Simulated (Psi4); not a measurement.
# C2H9NSi (SMILES CN(C)[SiH3]) at B2PLYP/def2-SVP (density fitting, density fitting for correlation, sweep point 4)

What is the vertical singlet–triplet gap of C2H9NSi at B2PLYP/def2-SVP (density fitting, density fitting for correlation, sweep point 4)? 

Program for the calculation: Psi4 1.11.

## 1. The system as given

C2H9NSi: 13 atoms, total charge 0, spin state singlet. SMILES: `CN(C)[SiH3]`. The shape is that of a PBE0-D4/def2-TZVP optimisation.

Bond lengths: C1–N2 1.442 Å, N2–C3 1.442 Å, N2–Si4 1.717 Å, C1–H5 1.101 Å, C1–H6 1.097 Å, C1–H7 1.092 Å, C3–H8 1.097 Å, C3–H9 1.101 Å, C3–H10 1.092 Å, Si4–H11 1.497 Å, Si4–H12 1.487 Å, Si4–H13 1.487 Å. Some angles: C1–N2–C3 113.7°, C1–N2–Si4 120.9°, C3–N2–Si4 120.9°, N2–C1–H5 112.8°, N2–C1–H6 110.4°, N2–C1–H7 110.5°, N2–C3–H8 110.4°, N2–C3–H9 112.8°, N2–C3–H10 110.5°, N2–Si4–H11 115.3°.

## 2. A single-point energy at B2PLYP/def2-SVP (density fitting, density fitting for correlation, sweep point 4)

Input file job.in:

```
memory 1600 MB

molecule {
  C     -0.853400     1.051500    -0.567400
  N     -0.064300     0.101400     0.176900
  C      1.257300     0.576800     0.503700
  Si    -0.404400    -1.580400     0.101900
  H     -0.416100     1.292500    -1.548500
  H     -0.947500     1.991500    -0.009400
  H     -1.860700     0.663700    -0.735400
  H      1.197400     1.509100     1.079000
  H      1.870100     0.778300    -0.388400
  H      1.787100    -0.156700     1.115700
  H      0.068700    -2.275300    -1.137100
  H     -1.879700    -1.752300     0.167000
  H      0.265600    -2.234700     1.256700
  units angstrom
  symmetry c1
}

set basis def2-SVP
set reference rks
set puream true
set scf_type df
set dft_radial_points 99
set dft_spherical_points 590
set num_frozen_docc 8

energy("b2plyp")
```

Started as:

```
psi4 job.in job.out -n 1
```

job.out (excerpt; [...] marks lines left out):

```text
[...]
  Running in c1 symmetry.
[...]
  Nuclear repulsion =  180.635291661471058
[...]
  Multiplicity = 1
[...]
  Nalpha       = 21
  Nbeta        = 21
[...]
    Number of basis functions: 105
[...]
   @DF-RKS iter   1:  -425.02590212656662   -3.60168e-01   5.35856e-03 ADIIS/DIIS
[...]
   @DF-RKS iter   7:  -425.20016747661640   -2.20442e-07   7.14196e-07 DIIS
[...]
    Orbital Energies [Eh]
    ---------------------
    Doubly Occupied:
       1A    -67.222611     2A    -14.820462     3A    -10.649510
       4A    -10.649498     5A     -5.633165     6A     -3.890917
       7A     -3.890594     8A     -3.889912     9A     -1.017823
      10A     -0.807413    11A     -0.721680    12A     -0.609260
      13A     -0.527645    14A     -0.523640    15A     -0.516690
      16A     -0.456265    17A     -0.436123    18A     -0.413151
      19A     -0.394824    20A     -0.393606    21A     -0.275846
[...]
  @DF-RKS Final Energy:  -425.20016747661640
   => Energetics <=
    Nuclear Repulsion Energy =            180.6352916614710580
    One-Electron Energy =                -941.7796512687232280
    Two-Electron Energy =                 356.0513277398411560
    DFT Exchange-Correlation Energy =     -20.1071356092053328
    Empirical Dispersion Energy =           0.0000000000000000
    VV10 Nonlocal Energy =                  0.0000000000000000
    Total Energy =                       -425.2001674766164001
[...]
 Multipole Moments:
 ------------------------------------------------------------------------------------
     Multipole            Electronic (a.u.)      Nuclear  (a.u.)        Total (a.u.)
 ------------------------------------------------------------------------------------
 L = 1.  Multiply by 2.5417464519 to convert [e a0] to [Debye]
 Dipole X            :         -0.7698764            0.8914319            0.1215556
 Dipole Y            :         -2.0700294            2.4339578            0.3639284
 Dipole Z            :          0.5991535           -0.6775964           -0.0784429
 Magnitude           :                                                    0.3916286
[...]
```

Wall time 13 s (1 thread of Intel Xeon 6975P-C (Granite Rapids), shared host); peak memory 1.2 GiB.

## 3. The triplet

Input file input.in:

```
memory 1.6 GB

molecule m {
  0 3
  C     -0.853400     1.051500    -0.567400
  N     -0.064300     0.101400     0.176900
  C      1.257300     0.576800     0.503700
  Si    -0.404400    -1.580400     0.101900
  H     -0.416100     1.292500    -1.548500
  H     -0.947500     1.991500    -0.009400
  H     -1.860700     0.663700    -0.735400
  H      1.197400     1.509100     1.079000
  H      1.870100     0.778300    -0.388400
  H      1.787100    -0.156700     1.115700
  H      0.068700    -2.275300    -1.137100
  H     -1.879700    -1.752300     0.167000
  H      0.265600    -2.234700     1.256700
  symmetry c1
}

set basis def2-SVP
set reference uks
set puream true
set scf_type df
set dft_radial_points 99
set dft_spherical_points 590
set num_frozen_docc 8
set maxiter 100

e_tot, wfn = energy("b2plyp", return_wfn=True)
```

Started as:

```
psi4 input.in input.out -n 1
```

input.out (excerpt; [...] marks lines left out):

```text
[...]
  Running in c1 symmetry.
[...]
  Nuclear repulsion =  180.635291661471058
[...]
  Multiplicity = 3
[...]
  Nalpha       = 22
  Nbeta        = 20
[...]
    Number of basis functions: 105
[...]
   @DF-UKS iter   1:  -424.83599721564957   -1.70263e-01   4.43101e-03 DIIS/ADIIS
[...]
   @DF-UKS iter  11:  -424.98208186780846   -9.29004e-08   5.46214e-07 DIIS
[...]
   @S^2 Observed:                2.009680060E+00
[...]
    Orbital Energies [Eh]
    ---------------------
    Alpha Occupied:
       1A    -67.205824     2A    -14.961738     3A    -10.687233
       4A    -10.687226     5A     -5.617691     6A     -3.877433
       7A     -3.874273     8A     -3.874111     9A     -1.132886
      10A     -0.863393    11A     -0.785850    12A     -0.655779
      13A     -0.614843    14A     -0.596443    15A     -0.534961
      16A     -0.503498    17A     -0.477522    18A     -0.469370
      19A     -0.427024    20A     -0.376880    21A     -0.365043
      22A     -0.041162
    Alpha Virtual:
      23A      0.090357    24A      0.110598    25A      0.134450
[...]
  @DF-UKS Final Energy:  -424.98208186780846
   => Energetics <=
    Nuclear Repulsion Energy =            180.6352916614710580
    One-Electron Energy =                -940.3605559121588158
    Two-Electron Energy =                 354.8031560085323690
    DFT Exchange-Correlation Energy =     -20.0599736256530363
    Empirical Dispersion Energy =           0.0000000000000000
    VV10 Nonlocal Energy =                  0.0000000000000000
    Total Energy =                       -424.9820818678084606
[...]
 Multipole Moments:
 ------------------------------------------------------------------------------------
     Multipole            Electronic (a.u.)      Nuclear  (a.u.)        Total (a.u.)
 ------------------------------------------------------------------------------------
 L = 1.  Multiply by 2.5417464519 to convert [e a0] to [Debye]
 Dipole X            :         -0.5086874            0.8914319            0.3827446
 Dipole Y            :         -0.6736222            2.4339578            1.7603356
 Dipole Z            :          0.7033086           -0.6775964            0.0257122
 Magnitude           :                                                    1.8016481
[...]
```

It took 26 s on 1 thread of Intel Xeon 6975P-C (Granite Rapids), shared host; peak memory 1.2 GiB.

## 4. What came out

Level: B2PLYP/def2-SVP (density fitting, density fitting for correlation, sweep point 4), 8 core orbitals frozen.

| quantity | value |
| --- | --- |
| singlet: total energy | -425.38587 Eh |
| singlet: HOMO energy (SCF part's orbitals) | -7.51 eV |
| singlet: LUMO energy (SCF part's orbitals) | 2.26 eV |
| singlet: HOMO–LUMO gap (SCF part's orbitals) | 9.76 eV |
| triplet: total energy | -425.16634 Eh |
| triplet: HOMO energy (SCF part's orbitals) (highest over α and β) | -1.12 eV |
| triplet: ⟨S²⟩ | 2.010 |
| vertical energy of the triplet above the singlet | 5.974 eV |

In words: At this shape the triplet lies 5.97 eV (576 kJ/mol) above the singlet.
